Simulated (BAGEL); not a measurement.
# A workflow on CH6NPSi (SMILES C1NP[SiH2]1)

We compute the energy (HF/cc-pVDZ), then a single-point energy (NEVPT2(2,2)/cc-pVDZ), then the energy (CASPT2(2,2)/cc-pVDZ) of CH6NPSi. 

The calculation is run with BAGEL 1.2.2.

1 further run of the same task is left out (set aside as unsound or not needed).

## Step 1: Starting point

CH6NPSi: 10 atoms, total charge 0, spin state singlet. SMILES: `C1NP[SiH2]1`. Geometry: relaxed at PBE0-D4/def2-TZVP.

Bond lengths: C1–N2 1.466 Å, N2–P3 1.737 Å, C1–Si4 1.900 Å, P3–Si4 2.263 Å, C1–H5 1.094 Å, C1–H6 1.100 Å, N2–H7 1.012 Å, P3–H8 1.446 Å, Si4–H9 1.486 Å, Si4–H10 1.487 Å. Some angles: C1–N2–P3 108.8°, N2–C1–Si4 91.6°, N2–P3–Si4 73.5°, C1–Si4–P3 77.1°, C1–N2–H7 117.6°, P3–N2–H7 119.0°, N2–C1–H5 113.0°, N2–C1–H6 113.4°, Si4–C1–H5 118.7°, Si4–C1–H6 110.6°.

## Step 2: The energy at HF/cc-pVDZ (density fitting with svp-jkfit) (run 1)

Input file calc.json:

```json
{ "bagel": [

{
  "title": "molecule",
  "basis": "cc-pvdz.json",
  "df_basis": "svp-jkfit",
  "geometry": [
    { "atom": "C", "xyz": [ -0.98058833,  1.42428469, -0.52968834 ] },
    { "atom": "N", "xyz": [  0.73452710,  1.63876861,  1.63499293 ] },
    { "atom": "P", "xyz": [  1.84039482, -1.35304579,  2.41110345 ] },
    { "atom": "Si", "xyz": [  0.72243285, -1.50668053, -1.71473560 ] },
    { "atom": "H", "xyz": [ -0.99381642,  3.11294396, -1.72097169 ] },
    { "atom": "H", "xyz": [ -2.93701234,  0.96829567,  0.00680301 ] },
    { "atom": "H", "xyz": [  0.23904091,  2.83553216,  3.04076020 ] },
    { "atom": "H", "xyz": [ -0.47829913, -2.63352422,  3.08309006 ] },
    { "atom": "H", "xyz": [  2.82154063, -0.94467598, -3.49240096 ] },
    { "atom": "H", "xyz": [ -0.81107990, -3.63866954, -2.71326688 ] }
  ]
},
{
  "title": "hf",
  "charge": 0
},
{
  "title": "print",
  "file": "orbitals.molden",
  "orbitals": "true"
}

]}
```

The basis set cc-pVDZ is read from a file made from the Basis Set Exchange's data (not shown).

Run with:

```bash
BAGEL_NUM_THREADS=1 BAGEL calc.json > calc.out
```

Output:

```text
* using 1 threads per process

  ===============================================================
  ===============================================================

  *** Geometry ***

  { "atom" : "C", "xyz" : [     -0.980588,      1.424285,     -0.529688 ] },
  { "atom" : "N", "xyz" : [      0.734527,      1.638769,      1.634993 ] },
  { "atom" : "P", "xyz" : [      1.840395,     -1.353046,      2.411103 ] },
  { "atom" : "Si", "xyz" : [      0.722433,     -1.506681,     -1.714736 ] },
  { "atom" : "H", "xyz" : [     -0.993816,      3.112944,     -1.720972 ] },
  { "atom" : "H", "xyz" : [     -2.937012,      0.968296,      0.006803 ] },
  { "atom" : "H", "xyz" : [      0.239041,      2.835532,      3.040760 ] },
  { "atom" : "H", "xyz" : [     -0.478299,     -2.633524,      3.083090 ] },
  { "atom" : "H", "xyz" : [      2.821541,     -0.944676,     -3.492401 ] },
  { "atom" : "H", "xyz" : [     -0.811080,     -3.638670,     -2.713267 ] },

  Number of auxiliary basis functions:      516

  Since a DF basis is specified, we compute 2- and 3-index integrals:
    o Being stored without compression. Storage requirement is 0.036 GB

  Number of basis functions:       94
  Number of electrons      :       48

    * METHOD: MOLECULE                             0.36

  *** RHF ***

  === Nuclear Repulsion ===
   222.3692262161

      * DIIS with orbital gradients will be used.

  === RHF iteration (cc-pvdz.json) ===
      0       -725.26084669          0.01439207           0.10
      1       -725.38812488          0.00978101           0.09
      2       -725.44633577          0.00148165           0.09
      3       -725.44886445          0.00038039           0.09
      4       -725.44899729          0.00011272           0.10
      5       -725.44901457          0.00003432           0.10
      6       -725.44901685          0.00001277           0.10
      7       -725.44901720          0.00000382           0.10
      8       -725.44901723          0.00000159           0.09
      9       -725.44901724          0.00000059           0.09
     10       -725.44901724          0.00000019           0.09
     11       -725.44901724          0.00000009           0.09
     12       -725.44901724          0.00000003           0.09
     13       -725.44901724          0.00000001           0.10
    * SCF iteration converged.

    * Permanent dipole moment:
           (    0.613908,    -0.135836,     0.234843) a.u.

    * METHOD: HF                                   1.58

    * METHOD: PRINT                                0.03

  ===============================================================
```

It took 2.1 s on 1 thread of Arm Neoverse V1, shared host; peak memory 0.14 GiB.

## Step 3: The energy at NEVPT2(2,2)/cc-pVDZ (density fitting with svp-jkfit) (run 2)

Input file nevpt2.json:

```json
{ "bagel" : [

{
  "title" : "molecule",
  "basis" : "cc-pvdz.json",
  "df_basis" : "svp-jkfit",
  "geometry" : [
    { "atom" : "C", "xyz" : [    -0.98058833,     1.42428469,    -0.52968834 ] },
    { "atom" : "N", "xyz" : [     0.73452710,     1.63876861,     1.63499293 ] },
    { "atom" : "P", "xyz" : [     1.84039482,    -1.35304579,     2.41110345 ] },
    { "atom" : "Si", "xyz" : [     0.72243285,    -1.50668053,    -1.71473560 ] },
    { "atom" : "H", "xyz" : [    -0.99381642,     3.11294396,    -1.72097169 ] },
    { "atom" : "H", "xyz" : [    -2.93701234,     0.96829567,     0.00680301 ] },
    { "atom" : "H", "xyz" : [     0.23904091,     2.83553216,     3.04076020 ] },
    { "atom" : "H", "xyz" : [    -0.47829913,    -2.63352422,     3.08309006 ] },
    { "atom" : "H", "xyz" : [     2.82154063,    -0.94467598,    -3.49240096 ] },
    { "atom" : "H", "xyz" : [    -0.81107990,    -3.63866954,    -2.71326688 ] }
  ]
},

{ "title" : "hf" },

{ "title" : "nevpt2", "nstate" : 1, "nact" : 2, "nclosed" : 23, "active" : [14, 29], "maxiter" : 200, "natocc" : true, "ncore" : 12 },

{ "title" : "print", "file" : "orbitals.molden", "orbitals" : true }

]}
```

The basis set cc-pVDZ is read from a file made from the Basis Set Exchange's data (not shown).

Run with:

```bash
BAGEL_NUM_THREADS=1 BAGEL nevpt2.json > nevpt2.out
```

Output:

```text
* using 1 threads per process

  ===============================================================
  ===============================================================

  *** Geometry ***

  { "atom" : "C", "xyz" : [     -0.980588,      1.424285,     -0.529688 ] },
  { "atom" : "N", "xyz" : [      0.734527,      1.638769,      1.634993 ] },
  { "atom" : "P", "xyz" : [      1.840395,     -1.353046,      2.411103 ] },
[... 6 lines of this table left out ...]
  { "atom" : "H", "xyz" : [     -0.811080,     -3.638670,     -2.713267 ] },

  Number of auxiliary basis functions:      516

  Since a DF basis is specified, we compute 2- and 3-index integrals:
    o Being stored without compression. Storage requirement is 0.036 GB

[... 18 lines left out ...]
    * SCF iteration converged.
[... 1 line left out ...]
    * Permanent dipole moment:
[... 28 lines left out ...]
    * Second-order optimization converged. *

     guess   0:   closed 1.                   open ..

  === FCI iteration ===

      0  0      -725.44883701     8.38e-02      0.00
      1  0      -725.46459245     6.07e-04      0.00
      2  0 *    -725.46459387     1.26e-15      0.00

     * ci vector, state   0, <S^2> = 0.0000
       2.     0.9956128009
       .2    -0.0935689621

  === DF-NEVPT2 calculation ===

    * 3-index integral transformation done
    * assembly done

      NEVPT2 correlation energy:   -0.5065464180      0.23

          (+0)     -0.4515217551
          (+0)'    -0.0152885477
          (+1)     -0.0044999273
          (+1)'     0.0000000000
          (+2)     -0.0001586655
          (-1)     -0.0255956538
          (-1)'     0.0000000000
          (-2)     -0.0094818685

      NEVPT2 total energy:       -725.9711402874

    * METHOD: NEVPT2                               7.56

    * METHOD: PRINT                                0.02

  ===============================================================
```

Wall time 9.9 s (1 thread of Arm Neoverse V1, shared host); peak memory 0.14 GiB.

## Step 4: The energy at CASPT2(2,2)/cc-pVDZ (density fitting with svp-jkfit) (run 3)

Input file calc.json:

```json
{ "bagel": [

{
  "title": "molecule",
  "basis": "cc-pvdz.json",
  "df_basis": "svp-jkfit",
  "angstrom": false,
  "geometry": [
    { "atom": "C", "xyz": [    -0.98058833,     1.42428469,    -0.52968834 ] },
    { "atom": "N", "xyz": [     0.73452710,     1.63876861,     1.63499293 ] },
    { "atom": "P", "xyz": [     1.84039482,    -1.35304579,     2.41110345 ] },
    { "atom": "Si", "xyz": [     0.72243285,    -1.50668053,    -1.71473560 ] },
    { "atom": "H", "xyz": [    -0.99381642,     3.11294396,    -1.72097169 ] },
    { "atom": "H", "xyz": [    -2.93701234,     0.96829567,     0.00680301 ] },
    { "atom": "H", "xyz": [     0.23904091,     2.83553216,     3.04076020 ] },
    { "atom": "H", "xyz": [    -0.47829913,    -2.63352422,     3.08309006 ] },
    { "atom": "H", "xyz": [     2.82154063,    -0.94467598,    -3.49240096 ] },
    { "atom": "H", "xyz": [    -0.81107990,    -3.63866954,    -2.71326688 ] }
  ]
},

{ "title": "hf", "charge": 0 },

{ "title": "casscf", "nstate": 1, "nact": 2, "nclosed": 23, "charge": 0, "active": [14, 29], "maxiter": 200, "natocc": true },

{ "title": "print", "file": "orbitals.molden", "orbitals": true },

{ "title": "smith", "method": "caspt2", "ms": true, "xms": true, "sssr": true, "shift": 0.2, "shift_imag": true, "ncore": 12 }

]}
```

The basis set cc-pVDZ is read from a file made from the Basis Set Exchange's data (not shown).

Run with:

```bash
BAGEL_NUM_THREADS=1 BAGEL calc.json > calc.out
```

Output:

```text
* using 1 threads per process

  ===============================================================
  ===============================================================

  *** Geometry ***

  { "atom" : "C", "xyz" : [     -0.980588,      1.424285,     -0.529688 ] },
  { "atom" : "N", "xyz" : [      0.734527,      1.638769,      1.634993 ] },
  { "atom" : "P", "xyz" : [      1.840395,     -1.353046,      2.411103 ] },
[... 6 lines of this table left out ...]
  { "atom" : "H", "xyz" : [     -0.811080,     -3.638670,     -2.713267 ] },

  Number of auxiliary basis functions:      516

  Since a DF basis is specified, we compute 2- and 3-index integrals:
    o Being stored without compression. Storage requirement is 0.036 GB

[... 18 lines left out ...]
    * SCF iteration converged.
[... 1 line left out ...]
    * Permanent dipole moment:
[... 27 lines left out ...]
    * Second-order optimization converged. *
[... 9 lines left out ...]
     * ci vector, state   0, <S^2> = 0.0000
[... 16 lines left out ...]
    * Zeroth order energy : state  0       -1.2153804247
[... 4 lines left out ...]
       #      aibj      arbs      arbi      airj      risj      airs      arst      rist         Etot      error   time
[... 2 lines left out ...]
       0  -0.44973  -0.01137  -0.02652  -0.00502  -0.00023  -0.01318  -0.00000  -0.00000   -0.5060438  0.0016601   0.15
       1  -0.45013  -0.01146  -0.02667  -0.00519  -0.00025  -0.01361  -0.00000  -0.00000   -0.5073154  0.0002937   0.13
       2  -0.45017  -0.01147  -0.02666  -0.00520  -0.00025  -0.01362  -0.00000  -0.00000   -0.5073664  0.0000635   0.13
       3  -0.45017  -0.01147  -0.02667  -0.00520  -0.00025  -0.01362  -0.00000  -0.00000   -0.5073682  0.0000148   0.13
       4  -0.45017  -0.01147  -0.02667  -0.00520  -0.00025  -0.01362  -0.00000  -0.00000   -0.5073683  0.0000039   0.13
       5  -0.45017  -0.01147  -0.02667  -0.00520  -0.00025  -0.01362  -0.00000  -0.00000   -0.5073683  0.0000009   0.14

      ------------------------------------------------------------------------------------------------------------------

    * CASPT2 energy : state  0     -725.9754595484
        w/o shift correction       -725.9719621659
        reference weight              0.8361987101

    * METHOD: SMITH                                1.15

  ===============================================================
```

Wall time 10 s (1 thread of Arm Neoverse V1, shared host); peak memory 0.22 GiB.

## Step 5: What came out

| quantity | value |
| --- | --- |
| run 1, HF/cc-pVDZ: total energy | -725.44902 Eh |
| run 1, HF/cc-pVDZ: dipole moment | 1.71 D |
| run 1, HF/cc-pVDZ: HOMO energy | -9.35 eV |
| run 1, HF/cc-pVDZ: LUMO energy | 3.33 eV |
| run 1, HF/cc-pVDZ: HOMO–LUMO gap | 12.68 eV |
| run 2, NEVPT2(2,2)/cc-pVDZ: total energy | -725.97114 Eh |
| run 3, CASPT2(2,2)/cc-pVDZ: total energy | -725.97546 Eh |
